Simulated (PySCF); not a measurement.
# From one method to the next for TeF, part 2 of 2

PySCF 2.14.0; each run moves one setting of the base script, with the edits that it forces. Earlier steps stand in the parts before.

### 7 CASSCF (ROHF)

Run 5 changes step after the SCF: stability → casscf; SCF type: UKS → ROHF; functional: mn15 → none (Hartree–Fock); active space: none → 5 electrons in 5 orbitals.

input.py

```python
from pyscf import gto, scf, mcscf

mol = gto.M(
    atom='Te 0 0 0; F 0 0 1.838',
    basis='lanl2dz',
    ecp={'Te': 'lanl2dz'},
    charge=0,
    spin=1,
    verbose=4,
)
mf = scf.ROHF(mol)
mf.kernel()
mc = mcscf.CASSCF(mf, 5, 5)
mc.kernel()
mc.analyze()
mf.dip_moment()
print('orbital energies (hartree):', mf.mo_energy[..., max(0, mol.nelec[1]-3):mol.nelec[0]+3].round(4))
```

Launch:

```console
$ python input.py
```

The program printed:

```text
[... 20 set-up lines left out, the same as in an earlier log ...]
******** <class 'pyscf.scf.rohf.ROHF'> ********
method = ROHF
[... 12 set-up lines left out, the same as in an earlier log ...]
num. doubly occ = 7  num. singly occ = 1
[... 1 set-up line left out, the same as in an earlier log ...]
init E= -103.16666309196
  HOMO = -0.050273400658376  LUMO = 0.0867290240923939  gap/eV = 3.72803
cycle= 1 E= -107.214034866837  delta_E= -4.05  |g|= 0.523  |ddm|= 2.26
  HOMO = -0.24117612442749  LUMO = 0.0459811270586599  gap/eV = 7.81395
cycle= 2 E= -107.247900247512  delta_E= -0.0339  |g|= 0.367  |ddm|= 0.476
  HOMO = -0.221413890932645  LUMO = 0.0429632863557945  gap/eV = 7.19407
cycle= 3 E= -107.273375652921  delta_E= -0.0255  |g|= 0.0361  |ddm|= 0.177
  HOMO = -0.208893224280833  LUMO = 0.0554662362222338  gap/eV = 7.19359
cycle= 4 E= -107.273788342684  delta_E= -0.000413  |g|= 0.00651  |ddm|= 0.0234
  HOMO = -0.209229031659766  LUMO = 0.0557466544229577  gap/eV = 7.21036
cycle= 5 E= -107.273831060396  delta_E= -4.27e-05  |g|= 0.00196  |ddm|= 0.0103
  HOMO = -0.208942123227808  LUMO = 0.0559690120329233  gap/eV = 7.20860
cycle= 6 E= -107.273833344964  delta_E= -2.28e-06  |g|= 0.000128  |ddm|= 0.00276
  HOMO = -0.209007265006633  LUMO = 0.0559099427649006  gap/eV = 7.20876
cycle= 7 E= -107.273833356345  delta_E= -1.14e-08  |g|= 1.67e-05  |ddm|= 0.000202
  HOMO = -0.209004560438254  LUMO = 0.0559114449439519  gap/eV = 7.20873
cycle= 8 E= -107.273833356521  delta_E= -1.76e-10  |g|= 8.06e-07  |ddm|= 3.23e-05
  HOMO = -0.209004543179627  LUMO = 0.0559114371965812  gap/eV = 7.20873
Extra cycle  E= -107.273833356521  delta_E= -3.69e-13  |g|= 2.15e-07  |ddm|= 1.07e-06
converged SCF energy = -107.273833356521

******** <class 'pyscf.mcscf.mc1step.CASSCF'> ********
CAS (3e+2e, 5o), ncore = 5, nvir = 7
max_cycle_macro = 50
max_cycle_micro = 4
conv_tol = 1e-07
conv_tol_grad = None
orbital rotation max_stepsize = 0.02
orbital rotation threshold for CI restart = 0.01
augmented hessian ah_max_cycle = 30
augmented hessian ah_conv_tol = 1e-12
augmented hessian ah_linear dependence = 1e-14
augmented hessian ah_level shift = 1e-08
augmented hessian ah_start_tol = 2.5
augmented hessian ah_start_cycle = 3
augmented hessian ah_grad_trust_region = 3
kf_trust_region = 3
kf_interval = 4
ci_response_space = 4
ci_grad_trust_region = 3
with_dep4 0
natorb = False
canonicalization = True
sorting_mo_energy = False
ao2mo_level = 2
internal_rotation = False
******** <class 'pyscf.fci.direct_spin1.FCISolver'> ********
max. cycles = 50
conv_tol = 1e-08
davidson only = False
linear dependence = 1e-12
level shift = 0.001
max iter space = 12
nroots = 1
pspace_size = 400
spin = None
CASCI E = -107.280942267638  S^2 = 0.7500000
Set conv_tol_grad to 0.000316228
macro iter   1 ( 21 JK    4 micro), CASSCF E = -107.292209388803  dE = -1.12671212e-02  S^2 = 0.7500000
               |grad[o]|=0.041  |grad[c]|=0.0316  |ddm|=0.0475  |maxRot[o]|=0.272
macro iter   2 ( 21 JK    4 micro), CASSCF E = -107.298085236180  dE = -5.87584738e-03  S^2 = 0.7500000
               |grad[o]|=0.0406  |grad[c]|=0.027  |ddm|=0.00294  |maxRot[o]|= 0.21
macro iter   3 ( 21 JK    4 micro), CASSCF E = -107.298628833567  dE = -5.43597387e-04  S^2 = 0.7500000
               |grad[o]|=0.0185  |grad[c]|=0.0267  |ddm|=0.00932  |maxRot[o]|=0.313
macro iter   4 ( 21 JK    4 micro), CASSCF E = -107.300409351388  dE = -1.78051782e-03  S^2 = 0.7500000
               |grad[o]|=0.00732  |grad[c]|=0.0112  |ddm|=0.0241  |maxRot[o]|=0.305
macro iter   5 ( 21 JK    4 micro), CASSCF E = -107.306231738305  dE = -5.82238692e-03  S^2 = 0.7500000
               |grad[o]|=0.00977  |grad[c]|=0.0116  |ddm|=0.0351  |maxRot[o]|=0.294
macro iter   6 ( 21 JK    4 micro), CASSCF E = -107.315230195072  dE = -8.99845677e-03  S^2 = 0.7500000
               |grad[o]|=0.0137  |grad[c]|=0.0121  |ddm|=0.0223  |maxRot[o]|=0.315
macro iter   7 ( 21 JK    4 micro), CASSCF E = -107.322239200988  dE = -7.00900592e-03  S^2 = 0.7500000
               |grad[o]|=0.0141  |grad[c]|=0.0124  |ddm|=0.00783  |maxRot[o]|=0.315
macro iter   8 ( 17 JK    4 micro), CASSCF E = -107.323997814805  dE = -1.75861382e-03  S^2 = 0.7500000
               |grad[o]|=0.0081  |grad[c]|=0.00464  |ddm|=0.00261  |maxRot[o]|=0.228
macro iter   9 ( 13 JK    4 micro), CASSCF E = -107.324045791646  dE = -4.79768410e-05  S^2 = 0.7500000
               |grad[o]|=0.00196  |grad[c]|=0.000672  |ddm|=0.000888  |maxRot[o]|=0.0348
macro iter  10 (  6 JK    2 micro), CASSCF E = -107.324047176695  dE = -1.38504868e-06  S^2 = 0.7500000
               |grad[o]|=0.000327  |grad[c]|=5.88e-05  |ddm|=2.64e-05  |maxRot[o]|=0.00504
macro iter  11 (  1 JK    1 micro), CASSCF E = -107.324047176727  dE = -3.24718030e-11  S^2 = 0.7500000
               |grad[o]|=1.98e-05  |grad[c]|=7.66e-06  |ddm|=3.16e-06  |maxRot[o]|=    0
1-step CASSCF converged in  11 macro (184 JK  39 micro) steps
CASSCF canonicalization
Density matrix diagonal elements [1.96877113 1.         1.98497449 0.03152371 0.01473067]
CASSCF energy = -107.324047176727
CASCI E = -107.324047176727  E(CI) = -8.45268895753321  S^2 = 0.7500000
Natural occ [1.98547366 1.96966184 1.         0.030633   0.01423149]
Natural orbital (expansion on meta-Lowdin AOs) in CAS space
               #1        #2        #3        #4        #5
0 Te 5s         -0.00000   0.04158  -0.00000   0.18278  -0.00000
0 Te 6s         -0.00000   0.08027   0.00000   0.02840   0.00000
0 Te 5px         0.07443   0.00000  -0.64718  -0.00000  -0.00207
0 Te 5py         0.07188   0.00000   0.67008  -0.00000  -0.00200
0 Te 5pz         0.00000  -0.47320   0.00000   0.75934  -0.00000
0 Te 6px         0.05355   0.00000  -0.22738  -0.00000  -0.02354
0 Te 6py         0.05172   0.00000   0.23543  -0.00000  -0.02274
0 Te 6pz         0.00000  -0.03577   0.00000   0.06284  -0.00000
1 F 1s          -0.00000  -0.00008  -0.00000   0.00073   0.00000
1 F 2s           0.00000  -0.08996  -0.00000  -0.13726  -0.00000
1 F 3s           0.00000  -0.00019   0.00000   0.01286   0.00000
1 F 2px         -0.71311  -0.00000   0.10985   0.00000  -0.02309
1 F 2py         -0.68875  -0.00000  -0.11373   0.00000  -0.02230
1 F 2pz          0.00000   0.87090  -0.00000   0.39412  -0.00000
1 F 3px         -0.02095   0.00000  -0.00342   0.00000   0.71853
1 F 3py         -0.02023   0.00000   0.00355   0.00000   0.69398
1 F 3pz          0.00000   0.00848  -0.00000  -0.45925   0.00000
<mo_coeff-mcscf|mo_coeff-hf>  1      1        0.99999997
<mo_coeff-mcscf|mo_coeff-hf>  2      2        0.96271407
<mo_coeff-mcscf|mo_coeff-hf>  3      3        0.89547894
<mo_coeff-mcscf|mo_coeff-hf>  3      6        0.44371039
<mo_coeff-mcscf|mo_coeff-hf>  4      4        0.99901446
<mo_coeff-mcscf|mo_coeff-hf>  5      8        0.95667310
<mo_coeff-mcscf|mo_coeff-hf>  6      3       -0.41924298
<mo_coeff-mcscf|mo_coeff-hf>  6      6        0.86710810
<mo_coeff-mcscf|mo_coeff-hf>  7      7        0.99874452
<mo_coeff-mcscf|mo_coeff-hf>  8      5       -0.95692874
<mo_coeff-mcscf|mo_coeff-hf>  9      9        0.72462662
<mo_coeff-mcscf|mo_coeff-hf>  9      12       0.44160281
<mo_coeff-mcscf|mo_coeff-hf>  9      15      -0.50667905
<mo_coeff-mcscf|mo_coeff-hf>  10     13       0.99933588
<mo_coeff-mcscf|mo_coeff-hf>  11     9       -0.59602510
<mo_coeff-mcscf|mo_coeff-hf>  11     12       0.78648260
<mo_coeff-mcscf|mo_coeff-hf>  12     11       0.99972814
<mo_coeff-mcscf|mo_coeff-hf>  13     10      -0.99906597
<mo_coeff-mcscf|mo_coeff-hf>  14     12       0.42762878
<mo_coeff-mcscf|mo_coeff-hf>  14     15       0.83587817
<mo_coeff-mcscf|mo_coeff-hf>  15     14       0.99999708
<mo_coeff-mcscf|mo_coeff-hf>  16     16       0.98589264
<mo_coeff-mcscf|mo_coeff-hf>  17     17       0.99999995
** Largest CI components **
  [alpha occ-orbitals] [beta occ-orbitals]            CI coefficient
  [0 1 2]              [0 2]                          -0.988048214501
  [1 2 3]              [2 3]                          -0.103678299919
 ** Mulliken pop on meta-lowdin orthogonal AOs  **
 ** Mulliken pop  **
pop of  0 Te 5s           1.61765
pop of  0 Te 6s           0.28653
pop of  0 Te 5px          1.35076
pop of  0 Te 5py          1.32170
pop of  0 Te 5pz          0.52669
pop of  0 Te 6px          0.18026
pop of  0 Te 6py          0.17543
pop of  0 Te 6pz          0.00916
pop of  1 F 1s            2.00000
pop of  1 F 2s            1.95101
pop of  1 F 3s            0.00209
pop of  1 F 2px           1.97685
pop of  1 F 2py           1.97651
pop of  1 F 2pz           1.59821
pop of  1 F 3px           0.00936
pop of  1 F 3py           0.00884
pop of  1 F 3pz           0.00897
 ** Mulliken atomic charges  **
charge of    0Te =      0.53183
charge of    1F =     -0.53183
Mulliken spin population analysis on meta-Lowdin AOs:
 ** Mulliken pop on meta-lowdin orthogonal AOs  **
 ** Mulliken pop  **
pop of  0 Te 5s          -0.00017
pop of  0 Te 6s          -0.00005
pop of  0 Te 5px          0.41874
pop of  0 Te 5py          0.44890
pop of  0 Te 5pz          0.00865
pop of  0 Te 6px          0.05169
pop of  0 Te 6py          0.05541
pop of  0 Te 6pz          0.00005
pop of  1 F 1s            0.00000
pop of  1 F 2s           -0.00029
pop of  1 F 3s            0.00000
pop of  1 F 2px           0.01206
pop of  1 F 2py           0.01293
pop of  1 F 2pz          -0.00808
pop of  1 F 3px           0.00001
pop of  1 F 3py           0.00001
pop of  1 F 3pz           0.00014
 ** Mulliken atomic charges  **
charge of    0Te =      5.01678
charge of    1F =      8.98322
spop of 0 Te 5s        -0.00017
spop of 0 Te 6s        -0.00005
spop of 0 Te 5px        0.41874
spop of 0 Te 5py        0.44890
spop of 0 Te 5pz        0.00865
spop of 0 Te 6px        0.05169
spop of 0 Te 6py        0.05541
spop of 0 Te 6pz        0.00005
spop of 1 F 1s          0.00000
spop of 1 F 2s         -0.00029
spop of 1 F 3s          0.00000
spop of 1 F 2px         0.01206
spop of 1 F 2py         0.01293
spop of 1 F 2pz        -0.00808
spop of 1 F 3px         0.00001
spop of 1 F 3py         0.00001
spop of 1 F 3pz         0.00014
Mulliken atomic spins:
spin of  0Te =      0.98322
spin of  1F =      0.01678
Dipole moment(X, Y, Z, Debye): -0.00000,  0.00000, -3.28188
orbital energies (hartree): [-0.6416 -0.5866 -0.3375 -0.209   0.0559  0.4435  0.4575]
```

Wall time 1.6 s (1 thread, shared host).

This run: E(SCF) = -107.273833 Eh, 8 cycles, E(CAS) − E(SCF) = -0.05021 Eh, μ = 3.28 D (of the SCF density).

Natural occupations of the active orbitals: 1.99, 1.97, 1.00, 0.03, 0.01. All lie within 0.1 of a whole number.

### 8 Population analysis

Run 6 changes step after the SCF: stability → analyze.

input.py

```python
from pyscf import gto, dft

mol = gto.M(
    atom='Te 0 0 0; F 0 0 1.838',
    basis='lanl2dz',
    ecp={'Te': 'lanl2dz'},
    charge=0,
    spin=1,
    verbose=4,
)
mf = dft.UKS(mol, xc='mn15')
mf.kernel()
mf.mulliken_pop()
mf.dip_moment()
print('orbital energies (hartree):', [e[max(0, n-3):n+3].round(4) for e, n in zip(mf.mo_energy, mol.nelec)])
```

Launch:

```console
$ python input.py
```

The program printed:

```text
[... 51 set-up lines left out, the same as in an earlier log ...]
init E= -103.9089791304
[... the frontier-level lines of each cycle are left out ...]

cycle= 1 E= -107.590745139172  delta_E= -3.68  |g|= 0.504  |ddm|= 2.28
cycle= 2 E= -107.128147211498  delta_E= 0.463  |g|=  1.2  |ddm|= 1.16
cycle= 3 E= -107.717973837012  delta_E= -0.59  |g|= 0.0146  |ddm|= 0.762
cycle= 4 E= -107.718224459749  delta_E= -0.000251  |g|= 0.00557  |ddm|= 0.0361
cycle= 5 E= -107.71824741356  delta_E= -2.3e-05  |g|= 0.000754  |ddm|= 0.00653
cycle= 6 E= -107.718249475261  delta_E= -2.06e-06  |g|= 0.000457  |ddm|= 0.0025
cycle= 7 E= -107.718249777071  delta_E= -3.02e-07  |g|= 6.67e-05  |ddm|= 0.00109
cycle= 8 E= -107.718249782318  delta_E= -5.25e-09  |g|= 1.06e-05  |ddm|= 0.000151
cycle= 9 E= -107.718249782404  delta_E= -8.62e-11  |g|= 1.72e-06  |ddm|= 1.61e-05
Extra cycle  E= -107.718249782409  delta_E= -4.8e-12  |g|= 2.48e-06  |ddm|= 6.28e-06
converged SCF energy = -107.718249782409  <S^2> = 0.75076562  2S+1 = 2.0007655
 ** Mulliken pop       alpha | beta **
pop of  0 Te 5s        0.36283 | 0.36354
pop of  0 Te 6s        0.61128 | 0.61170
pop of  0 Te 5px       0.56114 | 0.43921
pop of  0 Te 5py       0.54257 | 0.15946
pop of  0 Te 5pz       0.19265 | 0.18658
pop of  0 Te 6px       0.44261 | 0.37686
pop of  0 Te 6py       0.46143 | 0.12483
pop of  0 Te 6pz       0.02531 | 0.02423
pop of  1 F 1s        0.99931 | 0.99932
pop of  1 F 2s        0.48041 | 0.47961
pop of  1 F 3s        0.51039 | 0.51057
pop of  1 F 2px       0.72212 | 0.69951
pop of  1 F 2py       0.72239 | 0.64399
pop of  1 F 2pz       0.58585 | 0.58972
pop of  1 F 3px       0.27413 | 0.27759
pop of  1 F 3py       0.27361 | 0.27855
pop of  1 F 3pz       0.23197 | 0.23473
In total             8.00000 | 7.00000
 ** Mulliken atomic charges   ( Nelec_alpha | Nelec_beta ) **
charge of  0Te =      0.51377  (     3.19982      2.28641 )
charge of  1F =     -0.51377  (     4.80018      4.71359 )
Dipole moment(X, Y, Z, Debye): -0.00000,  0.00000, -2.56957
orbital energies (hartree): [array([-0.4827, -0.2771, -0.2725, -0.0564,  0.3175,  0.3376]), array([-0.472 , -0.4708, -0.2476, -0.1705, -0.0488,  0.3349])]
```

Wall time 1.5 s (1 thread, shared host).

Outcome: E(SCF) = -107.718250 Eh (no change), 9 cycles, ⟨S²⟩ = 0.751, μ = 2.57 D.

### 9 Side by side

This closing draws on all 2 parts.

```tsv
run	E(SCF) (hartree)	from base (eV)	cycles	gap, α spin (eV)	SCF dipole (D)	after the SCF
base	-107.718250	0	9	5.88	2.57	unstable: real -> complex, UHF/UKS -> GHF/GKS
wb97x	-107.832047	not comparable	22	9.11	2.68	unstable: real -> complex, UHF/UKS -> GHF/GKS
pbe0	-107.769309	not comparable	9	4.57	2.58	unstable: UHF/UKS -> GHF/GKS
revpbe	-107.849760	not comparable	9	2.49	2.23	unstable: UHF/UKS -> GHF/GKS
MP2 (UHF)	-107.274461	not comparable	9	10.76	3.27	MP2 correlation -3.837 eV, core frozen
CASSCF (ROHF)	-107.273833	not comparable	8	n/a	3.28	CASSCF correlation -1.366 eV
population analysis	-107.718250	0.0000	9	5.88	2.57	n/a
```

Wall time on 1 thread, shared host, start-up included: base 4.4 s; wb97x 3.9 s; pbe0 2.4 s; revpbe 2.2 s; MP2 (UHF) 0.62 s; CASSCF (ROHF) 1.6 s; population analysis 1.5 s.

The α-spin gap between the frontier levels is 2.5 eV with revpbe (0 % exact exchange) and 5.9 eV with mn15 (44 %): exact exchange opens it. A lower total energy from another functional means nothing by itself.
